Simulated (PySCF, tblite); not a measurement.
# C₄H₁₁B₃OS: geometry, infrared bands and NMR shifts

Aim: predict the infrared bands and NMR shifts of C₄H₁₁B₃OS (`CCOB1CB(C)BS1`).

The runs use tblite 0.8.0 and PySCF 2.14.0, with density-fitted response routines of our own; the level of theory stands in each step. All values are computed, except where a source is named. Atoms are numbered from 0 throughout.

## 1. Starting geometry

20 atoms, charge 0, multiplicity 1; geometry from: force field or distance geometry start.

Bonds of the start (Å): C0–C1 1.51, C1–O2 1.40, O2–B3 1.44, B3–C4 1.60, C4–B5 1.58, B5–C6 1.59, B5–B7 1.66, B7–S8 1.89, S8–B3 1.91, C0–H9 1.13, C0–H10 1.10, C0–H11 1.12, C1–H12 1.10, C1–H13 1.13, C4–H14 1.13, C4–H15 1.10, C6–H16 1.13, C6–H17 1.09, C6–H18 1.11, B7–H19 1.17.

## 2. Relaxing the molecule with GFN2-xTB

What the job is given:

```
{"job": {"kind": "relax", "xc": "GFN2-xTB", "basis": "xTB"}, "charge": 0, "multiplicity": 1}
C     -3.886300     0.410800    -0.354800
C     -2.528600    -0.251400    -0.449700
O     -1.582900     0.551600     0.195500
B     -0.274700    -0.055400     0.114500
C      1.049700     0.664200    -0.410000
B      2.279100    -0.155000     0.154700
C      3.613300     0.533100     0.676000
B      2.008500    -1.747800    -0.213500
S      0.121600    -1.903200    -0.195000
H     -4.728400    -0.336800    -0.353500
H     -3.984100     1.018400     0.562300
H     -4.027400     1.120600    -1.211000
H     -2.228900    -0.385600    -1.497600
H     -2.661100    -1.243600     0.078300
H      1.022700     0.550000    -1.532900
H      1.098800     1.716000    -0.087400
H      3.807700     0.331600     1.774200
H      3.543100     1.609300     0.529400
H      4.518900     0.156000     0.157200
H      2.833700    -2.571800    -0.349600
```

Command:

```console
> OMP_NUM_THREADS=1 python probes_run.py task.json out
```

One launch serves the whole session: the jobs run in the order shown.

The log of the run:

```text
step      E/eV     max force
  0    -685.31035    3.528
  1    -685.69090    2.043
  2    -685.93256    2.012
  3    -686.05384    1.130
  4    -686.18961    0.587
  5    -686.23230    0.578
  6    -686.28707    0.431
  7    -686.32006    0.421
  8    -686.35572    0.472
  9    -686.38674    0.517
 10    -686.41861    0.413
 11    -686.44920    0.497
 12    -686.48389    0.555
 13    -686.51908    0.473
 14    -686.54649    0.340
 15    -686.56838    0.344
 16    -686.59145    0.332
 17    -686.61149    0.448
 18    -686.62818    0.411
 19    -686.64316    0.254
 20    -686.65595    0.274
 21    -686.66494    0.217
 22    -686.67070    0.185
 23    -686.67553    0.165
 24    -686.68045    0.160
 25    -686.68462    0.162
 26    -686.68766    0.109
 27    -686.68992    0.120
 28    -686.69178    0.086
 29    -686.69332    0.121
 30    -686.69473    0.101
 31    -686.69635    0.079
 32    -686.69754    0.095
 33    -686.69875    0.118
 34    -686.69980    0.113
 35    -686.70093    0.085
 36    -686.70210    0.080
 37    -686.70323    0.084
 38    -686.70420    0.095
 39    -686.70510    0.089
 40    -686.70601    0.074
 41    -686.70685    0.070
 42    -686.70756    0.067
 43    -686.70820    0.066
 44    -686.70888    0.068
 45    -686.70959    0.060
 46    -686.71019    0.046
 47    -686.71068    0.044
 48    -686.71115    0.054
 49    -686.71155    0.052
 50    -686.71180    0.038
 51    -686.71194    0.031
 52    -686.71208    0.035
 53    -686.71229    0.046
 54    -686.71258    0.053
 55    -686.71291    0.045
 56    -686.71323    0.038
 57    -686.71355    0.043
 58    -686.71389    0.047
 59    -686.71417    0.040
 60    -686.71437    0.030
 61    -686.71450    0.020
 62    -686.71462    0.026
 63    -686.71475    0.026
 64    -686.71486    0.026
 65    -686.71495    0.019
 66    -686.71502    0.022
 67    -686.71508    0.025
 68    -686.71517    0.027
 69    -686.71529    0.028
 70    -686.71543    0.028
 71    -686.71559    0.036
 72    -686.71578    0.039
 73    -686.71604    0.042
 74    -686.71645    0.053
 75    -686.71710    0.059
 76    -686.71802    0.072
 77    -686.71909    0.081
 78    -686.72033    0.085
 79    -686.72210    0.116
 80    -686.72402    0.103
 81    -686.72583    0.106
 82    -686.72779    0.125
 83    -686.72913    0.179
 84    -686.73153    0.100
 85    -686.73314    0.065
 86    -686.73412    0.059
 87    -686.73478    0.059
 88    -686.73549    0.048
 89    -686.73601    0.057
 90    -686.73646    0.053
 91    -686.73717    0.063
 92    -686.73815    0.060
 93    -686.73917    0.064
 94    -686.73993    0.066
 95    -686.74072    0.069
 96    -686.74146    0.060
 97    -686.74243    0.056
 98    -686.74286    0.044
 99    -686.74328    0.035
100    -686.74356    0.037
101    -686.74385    0.042
102    -686.74418    0.049
103    -686.74457    0.049
104    -686.74498    0.048
105    -686.74538    0.036
106    -686.74572    0.049
107    -686.74614    0.051
108    -686.74654    0.042
109    -686.74687    0.049
110    -686.74709    0.031
111    -686.74729    0.033
112    -686.74752    0.035
113    -686.74782    0.049
114    -686.74806    0.035
115    -686.74832    0.045
116    -686.74862    0.044
117    -686.74892    0.025
118    -686.74908    0.018
119    -686.74915    0.016
120    -686.74919    0.014
121    -686.74923    0.013
122    -686.74927    0.012
123    -686.74930    0.011
124    -686.74933    0.019
125    -686.74938    0.020
126    -686.74947    0.027
127    -686.74963    0.031
128    -686.74986    0.033
129    -686.75013    0.037
130    -686.75046    0.046
131    -686.75080    0.046
132    -686.75111    0.043
133    -686.75134    0.026
134    -686.75149    0.033
135    -686.75159    0.022
136    -686.75169    0.021
137    -686.75180    0.024
138    -686.75190    0.028
139    -686.75199    0.025
140    -686.75208    0.018
141    -686.75215    0.016
142    -686.75220    0.016
143    -686.75225    0.016
144    -686.75230    0.016
145    -686.75236    0.016
146    -686.75244    0.020
147    -686.75253    0.022
148    -686.75263    0.023
149    -686.75275    0.025
150    -686.75295    0.036
151    -686.75328    0.050
152    -686.75383    0.079
153    -686.75461    0.094
154    -686.75567    0.090
155    -686.75655    0.129
156    -686.75750    0.148
157    -686.75900    0.098
158    -686.76028    0.096
159    -686.76110    0.079
160    -686.76193    0.085
161    -686.76268    0.100
162    -686.76350    0.094
163    -686.76446    0.080
164    -686.76529    0.101
165    -686.76598    0.067
166    -686.76679    0.066
167    -686.76687    0.164
168    -686.76810    0.055
169    -686.76865    0.042
170    -686.76945    0.054
171    -686.76994    0.070
172    -686.77050    0.061
173    -686.77109    0.050
174    -686.77195    0.086
175    -686.77264    0.078
176    -686.77216    0.180
177    -686.77354    0.054
178    -686.77388    0.035
179    -686.77433    0.064
180    -686.77460    0.033
181    -686.77509    0.054
182    -686.77545    0.061
183    -686.77572    0.041
184    -686.77591    0.066
185    -686.77627    0.031
186    -686.77654    0.041
187    -686.77679    0.059
188    -686.77699    0.046
189    -686.77721    0.024
190    -686.77615    0.132
191    -686.77747    0.033
192    -686.77757    0.020
193    -686.77779    0.033
194    -686.77793    0.032
195    -686.77816    0.027
196    -686.77832    0.042
197    -686.77845    0.024
198    -686.77846    0.043
199    -686.77859    0.026
200    -686.77867    0.017
201    -686.77883    0.022
202    -686.77889    0.018
203    -686.77894    0.016
204    -686.77900    0.019
205    -686.77904    0.016
206    -686.77908    0.018
207    -686.77910    0.011
208    -686.77914    0.011
209    -686.77918    0.013
210    -686.77922    0.013
211    -686.77926    0.015
212    -686.77928    0.010
213    -686.77930    0.008
```

Relaxation path: (not every step is listed)

```tsv
step	energy from step 0 (eV)	largest force (eV/Å)
0	0.0000	3.5278
1	-0.3806	2.0433
2	-0.6222	2.0118
3	-0.7435	1.1304
4	-0.8793	0.5871
5	-0.9220	0.5782
6	-0.9767	0.4310
7	-1.0097	0.4207
8	-1.0454	0.4718
28	-1.3814	0.0861
48	-1.4008	0.0542
68	-1.4048	0.0271
88	-1.4251	0.0482
108	-1.4362	0.0420
128	-1.4395	0.0334
148	-1.4423	0.0231
168	-1.4578	0.0550
188	-1.4666	0.0464
208	-1.4688	0.0110
209	-1.4688	0.0128
210	-1.4689	0.0130
211	-1.4689	0.0153
212	-1.4689	0.0099
213	-1.4690	0.0085
```

Close pairs (by a distance rule), those that changed most:

```tsv
bond	before (Å)	after (Å)	change (Å)
O2–B3	1.444	1.319	-0.125
B7–S8	1.893	1.784	-0.109
B3–S8	1.915	1.868	-0.047
C6–H16	1.133	1.088	-0.045
C0–H9	1.126	1.086	-0.040
C4–H14	1.129	1.093	-0.036
C1–H13	1.132	1.096	-0.036
C0–H11	1.121	1.087	-0.034
```

The next job starts from the end point, and lists it.

## 3. Infrared spectrum with GFN2-xTB

What the job is given:

```
{"job": {"kind": "ir", "xc": "GFN2-xTB", "basis": "xTB"}, "charge": 0, "multiplicity": 1}
C     -2.987005     0.248597     0.447071
C     -2.563962    -0.127878    -0.966071
O     -1.268339     0.372259    -1.247356
B     -0.122944    -0.236127    -1.004716
C      1.297042     0.442165    -1.223798
B      2.093776    -0.150568     0.020429
C      2.766387     0.842660     1.047778
B      1.726388    -1.754220     0.205974
S      0.024002    -1.955508    -0.288231
H     -3.999315    -0.097928     0.633323
H     -2.316800    -0.214246     1.167882
H     -2.948729     1.327492     0.575792
H     -3.234569     0.323673    -1.703632
H     -2.575248    -1.217424    -1.082086
H      1.711387     0.063325    -2.161332
H      1.256105     1.526838    -1.312726
H      2.996234     0.405436     2.017032
H      2.173818     1.741133     1.212816
H      3.711779     1.180697     0.620516
H      2.254847    -2.709696     0.628604
```

The log of the run:

```text
mode    cm-1     km/mol
  1      20.7      2.21
  2      29.7      0.39
  3      37.4      0.41
  4      87.4      0.99
  5     118.4      1.00
  6     149.4      2.70
  7     220.2      0.42
  8     253.4      1.75
  9     306.2      2.73
 10     330.6      0.55
 11     373.7      2.72
 12     407.7      2.31
 13     462.5      1.97
 14     485.0     29.96
 15     542.3     23.00
 16     649.9     48.65
 17     686.4     20.86
 18     739.8     17.04
 19     777.9     35.76
 20     804.9     60.64
 21     831.4      8.92
 22     856.4      6.18
 23     886.3     63.71
 24     932.8    113.67
 25     947.4     15.58
 26     990.8     85.59
 27    1063.7     25.38
 28    1075.1     72.94
 29    1093.2     11.51
 30    1101.8     34.78
 31    1155.5     21.10
 32    1164.9     55.48
 33    1251.9     18.91
 34    1312.4    194.69
 35    1359.1    315.12
 36    1378.3     16.23
 37    1399.8     13.21
 38    1461.7      4.60
 39    1466.7     10.58
 40    1478.3      3.29
 41    1483.9      4.01
 42    1490.9      1.45
 43    1496.8      0.90
 44    2643.7    137.70
 45    2925.5     29.57
 46    2947.5     35.72
 47    2951.9     21.31
 48    2989.1     22.53
 49    3003.5     28.49
 50    3015.0     42.55
 51    3029.0     32.53
 52    3040.8     28.53
 53    3045.3     16.70
 54    3053.1     26.39
```

Which atoms move in the most intense modes:

```tsv
cm⁻¹	km/mol	atoms
805	60.6	H18 19 %, B5 17 %
886	63.7	B3 19 %, O2 17 %, H9 12 %, C1 11 %
933	113.7	H14 59 %, H15 14 %
991	85.6	H19 51 %, B7 25 %
1075	72.9	B5 32 %, C1 13 %, C4 13 %
1312	194.7	H13 39 %, B3 17 %, C1 16 %, H12 14 %
1359	315.1	B3 37 %, O2 26 %, H12 15 %
2644	137.7	H19 92 %
```

## 4. Shielding tensors: PBE0/pcSseg-1

The job, as its differences from that of step 3:

```diff
@@ -1,2 +1,2 @@
-{"job": {"kind": "ir", "xc": "GFN2-xTB", "basis": "xTB"}, "charge": 0, "multiplicity": 1}
+{"job": {"kind": "nmr", "xc": "PBE0", "basis": "pcSseg-1"}, "charge": 0, "multiplicity": 1}
 C     -2.987005     0.248597     0.447071
```

Method: GIAO PBE0/pcSseg-1 NMR shielding, non-relativistic, gas phase.

The log of the run:

```text
coarse grid: 17136 points
cycle   1  E = -706.3651406490  dE =  1.061e+00  |g| = 6.911e-01  |ddm| = 3.970e+00
cycle   2  E = -706.2900036160  dE =  7.514e-02  |g| = 9.471e-01  |ddm| = 1.297e+00
cycle   3  E = -706.4662449886  dE = -1.762e-01  |g| = 1.467e-01  |ddm| = 8.191e-01
cycle   4  E = -706.4705514478  dE = -4.306e-03  |g| = 3.438e-02  |ddm| = 1.444e-01
cycle   5  E = -706.4708022118  dE = -2.508e-04  |g| = 9.123e-03  |ddm| = 3.794e-02
cycle   6  E = -706.4708235928  dE = -2.138e-05  |g| = 3.244e-03  |ddm| = 1.604e-02
cycle   7  E = -706.4708261590  dE = -2.566e-06  |g| = 7.423e-04  |ddm| = 4.498e-03
final grid: 160504 points
cycle   8  E = -706.5319458418  dE = -4.727e-05  |g| = 1.296e-02  |ddm| = 3.308e-02
cycle   9  E = -706.5319129814  dE =  3.286e-05  |g| = 1.816e-02  |ddm| = 2.410e-02
cycle  10  E = -706.5319826337  dE = -6.965e-05  |g| = 1.911e-03  |ddm| = 1.513e-02
cycle  11  E = -706.5319834057  dE = -7.720e-07  |g| = 2.409e-04  |ddm| = 1.737e-03
cycle  12  E = -706.5319834184  dE = -1.274e-08  |g| = 1.006e-04  |ddm| = 4.379e-04
cycle  13  E = -706.5319834212  dE = -2.748e-09  |g| = 3.417e-05  |ddm| = 1.692e-04
cycle  14  E = -706.5319834214  dE = -2.844e-10  |g| = 7.474e-06  |ddm| = 3.589e-05
converged SCF energy = -706.5319834214

GIAO shielding tensors (ppm)
atom      isotropic    diamagn.    paramagn.     s11        s22        s33       span
  0 C      167.513     249.172     -81.659    147.739    169.079    185.720     37.981
  1 C      119.695     243.420    -123.725     86.824    105.455    166.805     79.981
  2 O      147.180     395.947    -248.767     -6.049    121.504    326.085    332.134
  3 B       56.350     198.423    -142.073     33.111     52.735     83.203     50.092
  4 C      144.456     258.349    -113.893    116.880    151.010    165.478     48.598
  5 B        6.916     194.443    -187.527    -57.395    -39.925    118.068    175.463
  6 C      172.729     252.006     -79.277    149.527    180.936    187.724     38.197
  7 B       15.137     198.176    -183.039    -65.954    -21.440    132.805    198.759
  8 S      297.221    1061.445    -764.224    -48.543    221.324    718.881    767.425
  9 H       30.718      27.321       3.397     26.800     27.295     38.057     11.257
 10 H       30.279      32.443      -2.164     25.777     31.014     34.047      8.269
 11 H       30.253      30.330      -0.076     26.868     28.151     35.741      8.873
 12 H       27.250      27.689      -0.439     22.559     26.833     32.359      9.800
 13 H       26.938      30.047      -3.109     22.945     27.448     30.423      7.478
 14 H       29.802      31.509      -1.707     26.562     28.018     34.825      8.263
 15 H       30.093      34.504      -4.411     27.158     29.537     33.585      6.427
 16 H       30.174      30.383      -0.209     26.570     28.218     35.735      9.165
 17 H       30.642      32.607      -1.965     26.790     30.056     35.081      8.291
 18 H       30.765      28.042       2.723     26.322     29.357     36.617     10.296
 19 H       22.904      30.838      -7.934     16.023     25.339     27.350     11.327
```

Run time: 77 s. Hardware: 1 thread of Arm Neoverse N1, shared host; peak memory 1 GiB.

The references, computed at this level on geometries of the same kind, shield at (ppm): 1H TMS 31.72, 13C TMS 186.9, 17O H2O 336.1, 11B BF3·OEt2 100.1, 33S CS2 504. Their shielding less the atom's gives the shift. The references are single molecules in the gas phase, so shifts against H2O, NH3, PH3, H3PO4 or CFCl3 are not on the usual liquid scales and can be off by tens of ppm. Atoms listed in one row are averaged.

```tsv
atoms	environment	σ (ppm)	δ (ppm)	δ scaled to CDCl3
C1	sp3 CH2 bonded to O	119.7	67.2	63.7
C4	sp3 CH2 bonded to 2 B	144.5	42.5	39.5
C0	methyl carbon	167.5	19.4	17.0
C6	methyl carbon bonded to B	172.7	14.2	11.9
H19	hydrogen on a boron bonded to B, S, in a 5-membered ring	22.90	8.81	–
H12, H13	hydrogen on an sp3 CH2 bonded to O	27.09	4.62	4.46
H14, H15	hydrogen on an sp3 CH2 bonded to 2 B	29.95	1.77	1.77
H9, H10, H11	hydrogen on a methyl carbon	30.42	1.30	1.33
H16, H17, H18	hydrogen on a methyl carbon bonded to B	30.53	1.19	1.23
O2	oxygen bonded to C, B	147.2	188.9	–
B5	boron bonded to 2 C, B, in a 5-membered ring	6.9	93.2	–
B7	boron bonded to B, S, H, in a 5-membered ring	15.1	84.9	–
B3	boron bonded to C, O, S, in a 5-membered ring	56.3	43.7	–
S8	sulfur bonded to 2 B, in a 5-membered ring	297	207	–
```

The scaled column applies a straight-line fit of computed shieldings to shifts measured in CDCl3, with any fitted terms for Cl, Br or S neighbours (root-mean-square error 0.16 ppm for H, 1.9 ppm for C).

The run also stored atomic charges by several schemes (e):

```tsv
atoms	Mulliken	IAO	Hirshfeld	ESP fit
C0	-0.31	-0.43	-0.12	-0.36
C1	0.02	-0.04	0.02	0.40
O2	-0.45	-0.35	-0.15	-0.51
B3	0.51	0.28	0.19	0.56
C4	-0.59	-0.54	-0.22	-0.52
B5	0.21	0.20	0.13	0.44
C6	-0.49	-0.56	-0.19	-0.66
B7	0.06	-0.15	0.04	0.01
S8	-0.33	0.04	-0.06	-0.28
```

Mayer bond orders: C0–C1 1.07, C1–O2 0.84, O2–B3 1.29, B3–C4 0.98, C4–B5 1.00, B5–C6 1.07, B5–B7 1.00, B7–S8 1.21, S8–B3 0.98.

Ring of atoms B3, C4, B5, B7, S8: NICS(0) 2.0, NICS(1) -3.6, NICS(1)zz -1.3 ppm (means of both faces; NICS(1) differs between them: -5.9 and -1.3).

The two faces differ (NICS(1)zz 2.0 and -4.5 ppm).

## 5. Outcome

| quantity | value |
| --- | --- |
| strongest single infrared mode (GFN2-xTB) | 1359 cm⁻¹, 315 km/mol |
| zero-point energy (GFN2-xTB) | 96.9 kcal/mol |
| 13C shifts against TMS (PBE0/pcSseg-1) | 67.2, 42.5, 19.4, 14.2 ppm |
| 1H shifts against TMS (PBE0/pcSseg-1, means over atoms taken as alike) | 8.81, 4.62, 1.77, 1.30, 1.19 ppm |
| 17O shifts against H2O (PBE0/pcSseg-1) | 188.9 ppm |
| 11B shifts against BF3·OEt2 (PBE0/pcSseg-1) | 93.2, 84.9, 43.7 ppm |
| 33S shifts against CS2 (PBE0/pcSseg-1) | 207 ppm |

In words: Over 213 steps the energy fell by 1.469 eV; of the close pairs, O2–B3 changed most, 1.444 to 1.319 Å. All 54 modes are real, so the xTB geometry is a minimum. The strongest single mode, at 1359 cm⁻¹, is carried by B3, O2, H12. Unscaled tight-binding wavenumbers are off by several per cent, some by more. Its intensities can rank the bands wrongly. At PBE0/pcSseg-1: The widest tensor belongs to S8: span 767 ppm, with a paramagnetic part of -764 ppm.
